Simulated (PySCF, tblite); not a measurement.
# C₄H₁₁Ge₂NO: geometry, infrared bands and NMR shifts

What infrared bands and NMR shifts should C₄H₁₁Ge₂NO (`C[C@@H](CC#N)[O][GeH2][GeH3]`) show?

The runs use tblite 0.8.0 and PySCF 2.14.0, with density-fitted response routines of our own; the level of theory stands in each step. All values are computed, except where a source is named. Atoms are numbered from 0 throughout.

### 1 Starting geometry

19 atoms, charge 0, multiplicity 1; geometry from: force field or distance geometry start.

Bonds of the start (Å): C0–C1 1.53, C1–C2 1.52, C2–C3 1.47, C3–N4 1.16, C1–O5 1.42, O5–Ge6 1.81, Ge6–Ge7 2.39, C0–H8 1.11, C0–H9 1.11, C0–H10 1.12, C1–H11 1.11, C2–H12 1.12, C2–H13 1.12, Ge6–H14 1.56, Ge6–H15 1.56, Ge7–H16 1.54, Ge7–H17 1.56, Ge7–H18 1.55.

### 2 Relaxing the molecule with GFN2-xTB

The job: settings as JSON, then the geometry in Å.

```
{"job": {"kind": "relax", "xc": "GFN2-xTB", "basis": "xTB"}, "charge": 0, "multiplicity": 1}
C     -0.596500    -1.449300    -1.087600
C     -0.793900    -0.185800    -0.243300
C     -2.273800     0.130800    -0.091300
C     -2.478700     1.395700     0.635600
N     -2.632000     2.374700     1.234100
O     -0.251500    -0.435100     1.048400
Ge     1.169100     0.648900     1.351700
Ge     2.964000     0.096700    -0.131700
H      0.480900    -1.681000    -1.187300
H     -1.030200    -1.290800    -2.098600
H     -1.113300    -2.317900    -0.615900
H     -0.314400     0.650800    -0.785200
H     -2.810700    -0.683000     0.455200
H     -2.739800     0.246000    -1.102200
H      0.749800     2.133100     1.145600
H      1.645500     0.460000     2.829400
H      4.175500     1.011400     0.155600
H      3.356500    -1.396400     0.071800
H      2.483800     0.300300    -1.591700
```

The run is started by

```console
$ OMP_NUM_THREADS=1 python probes_run.py task.json out
```

This one command runs all jobs of the session in turn.

Standard output:

```text
step      E/eV     max force
  0    -679.97149    1.923
  1    -680.04635    4.322
  2    -680.13784    1.453
  3    -680.19227    0.554
  4    -680.23254    0.405
  5    -680.25252    0.363
  6    -680.26431    0.301
  7    -680.27325    0.245
  8    -680.28277    0.239
  9    -680.29396    0.286
 10    -680.30577    0.357
 11    -680.31538    0.297
 12    -680.32085    0.132
 13    -680.32370    0.131
 14    -680.32614    0.110
 15    -680.32847    0.149
 16    -680.33053    0.126
 17    -680.33252    0.120
 18    -680.33471    0.148
 19    -680.33706    0.157
 20    -680.33923    0.121
 21    -680.34096    0.113
 22    -680.34235    0.110
 23    -680.34372    0.113
 24    -680.34524    0.124
 25    -680.34673    0.140
 26    -680.34792    0.097
 27    -680.34872    0.064
 28    -680.34927    0.053
 29    -680.34972    0.066
 30    -680.35011    0.057
 31    -680.35041    0.044
 32    -680.35067    0.048
 33    -680.35100    0.051
 34    -680.35144    0.070
 35    -680.35195    0.056
 36    -680.35236    0.044
 37    -680.35261    0.041
 38    -680.35281    0.043
 39    -680.35304    0.045
 40    -680.35333    0.037
 41    -680.35365    0.047
 42    -680.35400    0.053
 43    -680.35441    0.071
 44    -680.35490    0.067
 45    -680.35537    0.048
 46    -680.35577    0.045
 47    -680.35612    0.044
 48    -680.35651    0.050
 49    -680.35694    0.044
 50    -680.35738    0.043
 51    -680.35776    0.047
 52    -680.35815    0.046
 53    -680.35853    0.049
 54    -680.35886    0.044
 55    -680.35911    0.035
 56    -680.35932    0.037
 57    -680.35954    0.036
 58    -680.35976    0.031
 59    -680.35995    0.033
 60    -680.36009    0.032
 61    -680.36023    0.036
 62    -680.36041    0.032
 63    -680.36062    0.029
 64    -680.36083    0.032
 65    -680.36099    0.033
 66    -680.36112    0.028
 67    -680.36125    0.022
 68    -680.36138    0.023
 69    -680.36148    0.024
 70    -680.36160    0.035
 71    -680.36176    0.028
 72    -680.36205    0.035
 73    -680.36243    0.052
 74    -680.36280    0.047
 75    -680.36301    0.035
 76    -680.36314    0.026
 77    -680.36327    0.031
 78    -680.36347    0.034
 79    -680.36368    0.035
 80    -680.36386    0.038
 81    -680.36400    0.026
 82    -680.36414    0.034
 83    -680.36431    0.042
 84    -680.36447    0.031
 85    -680.36459    0.032
 86    -680.36468    0.024
 87    -680.36482    0.041
 88    -680.36505    0.061
 89    -680.36539    0.065
 90    -680.36578    0.061
 91    -680.36615    0.063
 92    -680.36664    0.059
 93    -680.36728    0.083
 94    -680.36817    0.084
 95    -680.36877    0.057
 96    -680.36913    0.065
 97    -680.36933    0.045
 98    -680.36953    0.043
 99    -680.36977    0.032
100    -680.36992    0.025
101    -680.37002    0.021
102    -680.37010    0.019
103    -680.37020    0.017
104    -680.37031    0.034
105    -680.37039    0.033
106    -680.37047    0.053
107    -680.37055    0.036
108    -680.37074    0.036
109    -680.37085    0.047
110    -680.37103    0.055
111    -680.37118    0.037
112    -680.37140    0.032
113    -680.37166    0.043
114    -680.37193    0.041
115    -680.37216    0.041
116    -680.37239    0.034
117    -680.37267    0.039
118    -680.37301    0.053
119    -680.37342    0.052
120    -680.37386    0.057
121    -680.37418    0.052
122    -680.37451    0.051
123    -680.37487    0.049
124    -680.37533    0.054
125    -680.37595    0.055
126    -680.37661    0.066
127    -680.37713    0.050
128    -680.37751    0.043
129    -680.37783    0.048
130    -680.37820    0.088
131    -680.37874    0.090
132    -680.37952    0.094
133    -680.38043    0.079
134    -680.38111    0.070
135    -680.38207    0.083
136    -680.38269    0.205
137    -680.38439    0.083
138    -680.38576    0.153
139    -680.38738    0.289
140    -680.38932    0.208
141    -680.39171    0.130
142    -680.39610    0.837
143    -680.39845    0.319
144    -680.40346    0.131
145    -680.40781    0.609
146    -680.41401    0.517
147    -680.43057    0.321
148    -680.42984    1.058
149    -680.43894    0.400
150    -680.41315    1.127
151    -680.45570    0.186
152    -680.46099    0.439
153    -680.46962    0.537
154    -680.47066    1.016
155    -680.47553    0.191
156    -680.47619    0.265
157    -680.47952    0.141
158    -680.48087    0.111
159    -680.48343    0.105
160    -680.48699    0.103
161    -680.48843    0.156
162    -680.49066    0.199
163    -680.49319    0.191
164    -680.49506    0.116
165    -680.49667    0.061
166    -680.49756    0.055
167    -680.49799    0.042
168    -680.49826    0.041
169    -680.49851    0.035
170    -680.49879    0.037
171    -680.49916    0.042
172    -680.49962    0.045
173    -680.50011    0.043
174    -680.50056    0.051
175    -680.50093    0.054
176    -680.50125    0.060
177    -680.50156    0.047
178    -680.50192    0.041
179    -680.50238    0.063
180    -680.50293    0.068
181    -680.50350    0.049
182    -680.50403    0.050
183    -680.50457    0.067
184    -680.50524    0.073
185    -680.50608    0.067
186    -680.50695    0.057
187    -680.50778    0.069
188    -680.50859    0.093
189    -680.50944    0.083
190    -680.50994    0.205
191    -680.51051    0.122
192    -680.51104    0.085
193    -680.51195    0.108
194    -680.51249    0.085
195    -680.51314    0.088
196    -680.51350    0.071
197    -680.51396    0.080
198    -680.51463    0.095
199    -680.51554    0.089
200    -680.51599    0.091
201    -680.51651    0.037
202    -680.51689    0.047
203    -680.51718    0.056
204    -680.51738    0.032
205    -680.51757    0.031
206    -680.51782    0.046
207    -680.51818    0.054
208    -680.51857    0.052
209    -680.51907    0.055
210    -680.51980    0.075
211    -680.52108    0.130
212    -680.52259    0.112
213    -680.52534    0.350
214    -680.52798    0.162
215    -680.53388    0.205
216    -680.52802    0.358
217    -680.54260    0.214
218    -680.54704    0.221
219    -680.55446    0.187
220    -680.55794    0.138
221    -680.56164    0.145
222    -680.56531    0.123
223    -680.56803    0.135
224    -680.57090    0.133
225    -680.57370    0.149
226    -680.57498    0.120
227    -680.57640    0.069
228    -680.57715    0.077
229    -680.57775    0.114
230    -680.57817    0.080
231    -680.57854    0.030
232    -680.57881    0.045
233    -680.57900    0.048
234    -680.57916    0.034
235    -680.57932    0.035
236    -680.57949    0.047
237    -680.57961    0.043
238    -680.57969    0.022
239    -680.57976    0.013
240    -680.57980    0.013
241    -680.57983    0.012
242    -680.57986    0.012
243    -680.57990    0.015
244    -680.57994    0.017
245    -680.57997    0.013
246    -680.57999    0.009
```

Along the way: (not every step is listed)

```tsv
step	energy from step 0 (eV)	largest force (eV/Å)
0	0.0000	1.9229
1	-0.0749	4.3216
2	-0.1663	1.4528
3	-0.2208	0.5543
4	-0.2610	0.4046
5	-0.2810	0.3631
6	-0.2928	0.3011
7	-0.3018	0.2454
8	-0.3113	0.2390
31	-0.3789	0.0442
54	-0.3874	0.0443
77	-0.3918	0.0309
100	-0.3984	0.0252
123	-0.4034	0.0487
146	-0.4425	0.5171
169	-0.5270	0.0355
192	-0.5395	0.0851
215	-0.5624	0.2049
238	-0.6082	0.0217
241	-0.6083	0.0124
242	-0.6084	0.0116
243	-0.6084	0.0153
244	-0.6084	0.0168
245	-0.6085	0.0128
246	-0.6085	0.0090
```

Distances of close pairs at the start and the end, largest changes first:

```tsv
bond	before (Å)	after (Å)	change (Å)
Ge7–H16	1.545	1.488	-0.057
Ge6–H15	1.564	1.513	-0.051
Ge7–H18	1.550	1.500	-0.050
Ge7–H17	1.557	1.509	-0.048
C2–C3	1.473	1.430	-0.043
C1–C2	1.521	1.550	+0.029
Ge6–H14	1.556	1.527	-0.029
C0–H10	1.115	1.087	-0.028
```

The next job starts from the end point, and lists it.

### 3 Infrared spectrum with GFN2-xTB

The job: settings as JSON, then the geometry in Å.

```
{"job": {"kind": "ir", "xc": "GFN2-xTB", "basis": "xTB"}, "charge": 0, "multiplicity": 1}
C     -1.501149    -2.071412    -0.700796
C     -0.724392    -0.789127    -0.416160
C     -1.703169     0.402070    -0.253975
C     -0.907668     1.590115    -0.241327
N     -0.151338     2.450698    -0.246326
O      0.035792    -0.986815     0.736581
Ge     1.232251     0.093284     1.503081
Ge     2.522244     1.386872    -0.037996
H     -0.802136    -2.896703    -0.803630
H     -2.076369    -1.976676    -1.618118
H     -2.169588    -2.290169     0.128259
H     -0.065002    -0.569599    -1.272986
H     -2.236951     0.300485     0.693589
H     -2.415217     0.427549    -1.080422
H      0.419285     0.918335     2.498681
H      1.911731    -0.981991     2.321596
H      2.550086     2.842138     0.269036
H      3.962859     0.937087    -0.015829
H      2.108927     1.223110    -1.470717
```

Standard output:

```text
mode    cm-1     km/mol
  1      38.6      3.06
  2      78.1      2.21
  3      82.0      5.73
  4     121.2      4.90
  5     141.6     12.88
  6     176.5      6.64
  7     200.2      1.66
  8     210.5      3.99
  9     242.6     10.10
 10     275.1      4.74
 11     353.4     29.04
 12     368.6     28.87
 13     374.9      2.99
 14     429.3     20.81
 15     430.2     24.31
 16     476.8      0.64
 17     528.2     47.64
 18     573.1     69.33
 19     628.0     50.18
 20     664.1    660.60
 21     760.5    472.84
 22     849.5    101.81
 23     860.4    137.10
 24     868.4      3.09
 25     882.3     99.63
 26     898.9      3.79
 27     964.9     34.66
 28    1013.0      5.25
 29    1058.7     32.25
 30    1090.3     30.69
 31    1118.5     39.19
 32    1164.1     75.01
 33    1240.1     15.11
 34    1317.1     27.67
 35    1322.4     14.54
 36    1397.7      3.57
 37    1401.0     18.86
 38    1471.5      2.64
 39    1491.6      4.37
 40    1771.8    408.63
 41    1901.2    500.32
 42    1908.7    304.91
 43    1991.8    569.55
 44    2089.2    387.48
 45    2386.1    197.36
 46    2819.2     67.09
 47    2974.7      6.20
 48    2981.6      7.52
 49    3036.0     29.10
 50    3042.6     23.57
 51    3053.4     12.80
```

Which atoms move in the most intense modes:

```tsv
cm⁻¹	km/mol	atoms
664	660.6	H14 43 %, H15 31 %
760	472.8	H15 24 %, H14 21 %, H16 18 %, H18 18 %
1772	408.6	H14 90 %
1901	500.3	H15 89 %
1909	304.9	H17 73 %, H18 20 %
1992	569.5	H18 71 %, H17 24 %
2089	387.5	H16 90 %
2386	197.4	C3 60 %, N4 39 %
```

### 4 Shielding tensors: PBE0/pcSseg-1

Settings changed since step 3:

```diff
@@ -1,2 +1,2 @@
-{"job": {"kind": "ir", "xc": "GFN2-xTB", "basis": "xTB"}, "charge": 0, "multiplicity": 1}
+{"job": {"kind": "nmr", "xc": "PBE0", "basis": "pcSseg-1"}, "charge": 0, "multiplicity": 1}
 C     -1.501149    -2.071412    -0.700796
```

Method: GIAO PBE0/pcSseg-1 NMR shielding, non-relativistic, gas phase.

Standard output:

```text
coarse grid: 73048 points
cycle   1  E = -4441.4839553452  dE = -3.952e-01  |g| = 1.414e+00  |ddm| = 4.115e+00
cycle   2  E = -4441.0907151142  dE =  3.932e-01  |g| = 1.948e+00  |ddm| = 2.222e+00
cycle   3  E = -4441.6400660542  dE = -5.494e-01  |g| = 4.688e-01  |ddm| = 1.790e+00
cycle   4  E = -4441.6787684856  dE = -3.870e-02  |g| = 1.263e-01  |ddm| = 3.531e-01
cycle   5  E = -4441.6800093558  dE = -1.241e-03  |g| = 8.567e-02  |ddm| = 1.347e-01
cycle   6  E = -4441.6815299773  dE = -1.521e-03  |g| = 8.949e-03  |ddm| = 6.290e-02
cycle   7  E = -4441.6815425804  dE = -1.260e-05  |g| = 2.356e-03  |ddm| = 1.108e-02
cycle   8  E = -4441.6815440277  dE = -1.447e-06  |g| = 4.746e-04  |ddm| = 2.970e-03
final grid: 152200 points
cycle   9  E = -4441.6815046202  dE = -4.772e-08  |g| = 6.797e-04  |ddm| = 2.767e-03
cycle  10  E = -4441.6815044010  dE =  2.192e-07  |g| = 1.228e-03  |ddm| = 1.294e-03
cycle  11  E = -4441.6815047130  dE = -3.120e-07  |g| = 2.388e-04  |ddm| = 8.464e-04
cycle  12  E = -4441.6815047256  dE = -1.263e-08  |g| = 1.903e-05  |ddm| = 1.797e-04
cycle  13  E = -4441.6815047257  dE = -7.094e-11  |g| = 7.990e-06  |ddm| = 2.383e-05
converged SCF energy = -4441.6815047257

GIAO shielding tensors (ppm)
atom      isotropic    diamagn.    paramagn.     s11        s22        s33       span
  0 C      159.391     246.633     -87.242    137.956    153.093    187.124     49.168
  1 C      113.890     244.584    -130.694     92.089    103.457    146.123     54.034
  2 C      159.143     255.564     -96.421    145.870    152.989    178.569     32.699
  3 C       55.081     266.322    -211.242    -58.182    -51.718    275.141    333.323
  4 N      -38.963     341.901    -380.864   -212.673   -185.171    280.954    493.627
  5 O      292.048     405.441    -113.393    217.396    310.915    347.832    130.436
  6 Ge    1363.313    2756.547   -1393.235   1186.190   1312.646   1591.102    404.913
  7 Ge    1688.071    2756.811   -1068.740   1652.021   1693.514   1718.677     66.656
  8 H       30.004      29.462       0.541     25.674     28.102     36.235     10.561
  9 H       30.792      29.247       1.545     26.332     28.309     37.735     11.403
 10 H       30.401      29.543       0.858     27.005     28.619     35.578      8.573
 11 H       27.380      33.824      -6.444     23.486     28.084     30.569      7.083
 12 H       29.577      31.222      -1.645     26.358     28.153     34.220      7.863
 13 H       29.592      30.209      -0.618     23.958     28.791     36.026     12.068
 14 H       25.845      30.390      -4.545     19.405     21.779     36.352     16.947
 15 H       26.244      29.523      -3.279     18.689     22.125     37.918     19.228
 16 H       28.181      30.068      -1.887     20.675     23.509     40.358     19.683
 17 H       28.440      29.293      -0.853     21.122     22.482     41.716     20.594
 18 H       27.720      30.853      -3.133     20.536     24.220     38.403     17.867
```

Wall time 1.8 min (1 thread of Arm Neoverse N1, shared host); peak memory 1.1 GiB.

Shifts follow as δ = σ(reference) − σ, with reference shieldings (ppm) from runs at the same level and on the same kind of geometry: ¹H TMS 31.72, ¹³C TMS 186.9, ¹⁵N NH3 267.7, ¹⁷O H2O 336.1, ⁷³Ge GeMe4 1331. The references are single molecules in the gas phase, so shifts against H2O, NH3, PH3, H3PO4 or CFCl3 are not on the usual liquid scales and can be off by tens of ppm. Atoms listed in one row are averaged.

```tsv
atoms	environment	σ (ppm)	δ (ppm)
C3	nitrile carbon	55.1	131.8
C1	sp3 CH bonded to O	113.9	73.0
C2	sp3 CH2 α to a nitrile	159.1	27.8
C0	methyl carbon	159.4	27.5
H14	hydrogen on a germanium bonded to Ge, O	25.85	5.87
H15	hydrogen on a germanium bonded to Ge, O	26.24	5.47
H11	hydrogen on an sp3 CH bonded to O	27.38	4.34
H16, H17, H18	hydrogen on a germanium bonded to Ge	28.11	3.60
H12	hydrogen on an sp3 CH2 α to a nitrile	29.58	2.14
H13	hydrogen on an sp3 CH2 α to a nitrile	29.59	2.13
H8, H9, H10	hydrogen on a methyl carbon	30.40	1.32
N4	nitrile nitrogen	-39.0	306.7
O5	oxygen bonded to C, Ge	292.0	44.0
Ge6	germanium bonded to Ge, O, 2 H	1363	-32
Ge7	germanium bonded to Ge, 3 H	1688	-357
```

Charges from the same density, by scheme (e):

```tsv
atoms	Mulliken	IAO	Hirshfeld	ESP fit
C0	-0.19	-0.42	-0.12	-0.64
C1	-0.02	0.13	0.05	0.61
C2	-0.13	-0.32	-0.05	-0.55
C3	0.09	0.16	0.10	0.43
N4	-0.30	-0.25	-0.18	-0.47
O5	-0.71	-0.61	-0.24	-0.49
Ge6	0.46	0.59	0.31	0.34
Ge7	-0.03	0.20	0.19	0.10
```

Mayer bond orders: C0–C1 1.05, C1–C2 0.95, C2–C3 1.04, C3–N4 2.93, C1–O5 0.93, O5–Ge6 0.75, Ge6–Ge7 0.90.

### 5 Summary of results

| quantity | value |
| --- | --- |
| strongest single infrared mode (GFN2-xTB) | 664 cm⁻¹, 661 km/mol |
| zero-point energy (GFN2-xTB) | 82.2 kcal/mol |
| ¹³C shifts against TMS (PBE0/pcSseg-1) | 131.8, 73.0, 27.8, 27.5 ppm |
| ¹H shifts against TMS (PBE0/pcSseg-1, means over atoms taken as alike) | 5.87, 5.47, 4.34, 3.60, 2.14, 2.13, 1.32 ppm |
| ¹⁵N shifts against NH3 (PBE0/pcSseg-1) | 306.7 ppm |
| ¹⁷O shifts against H2O (PBE0/pcSseg-1) | 44.0 ppm |
| ⁷³Ge shifts against GeMe4 (PBE0/pcSseg-1) | -32, -357 ppm |

In words: Over 246 steps the energy fell by 0.608 eV; of the close pairs, Ge7–H16 changed most, 1.545 to 1.488 Å. All 51 modes are real, so the xTB geometry is a minimum. The strongest single mode, at 664 cm⁻¹, moves mainly H14 and H15. Unscaled tight-binding wavenumbers are off by several per cent, some by more. Its intensities can rank the bands wrongly. At PBE0/pcSseg-1: The largest span, 494 ppm, is at N4, where the paramagnetic term is -381 ppm. Spin-orbit coupling is left out, which matters for shieldings and couplings at and beside the heavy atoms.
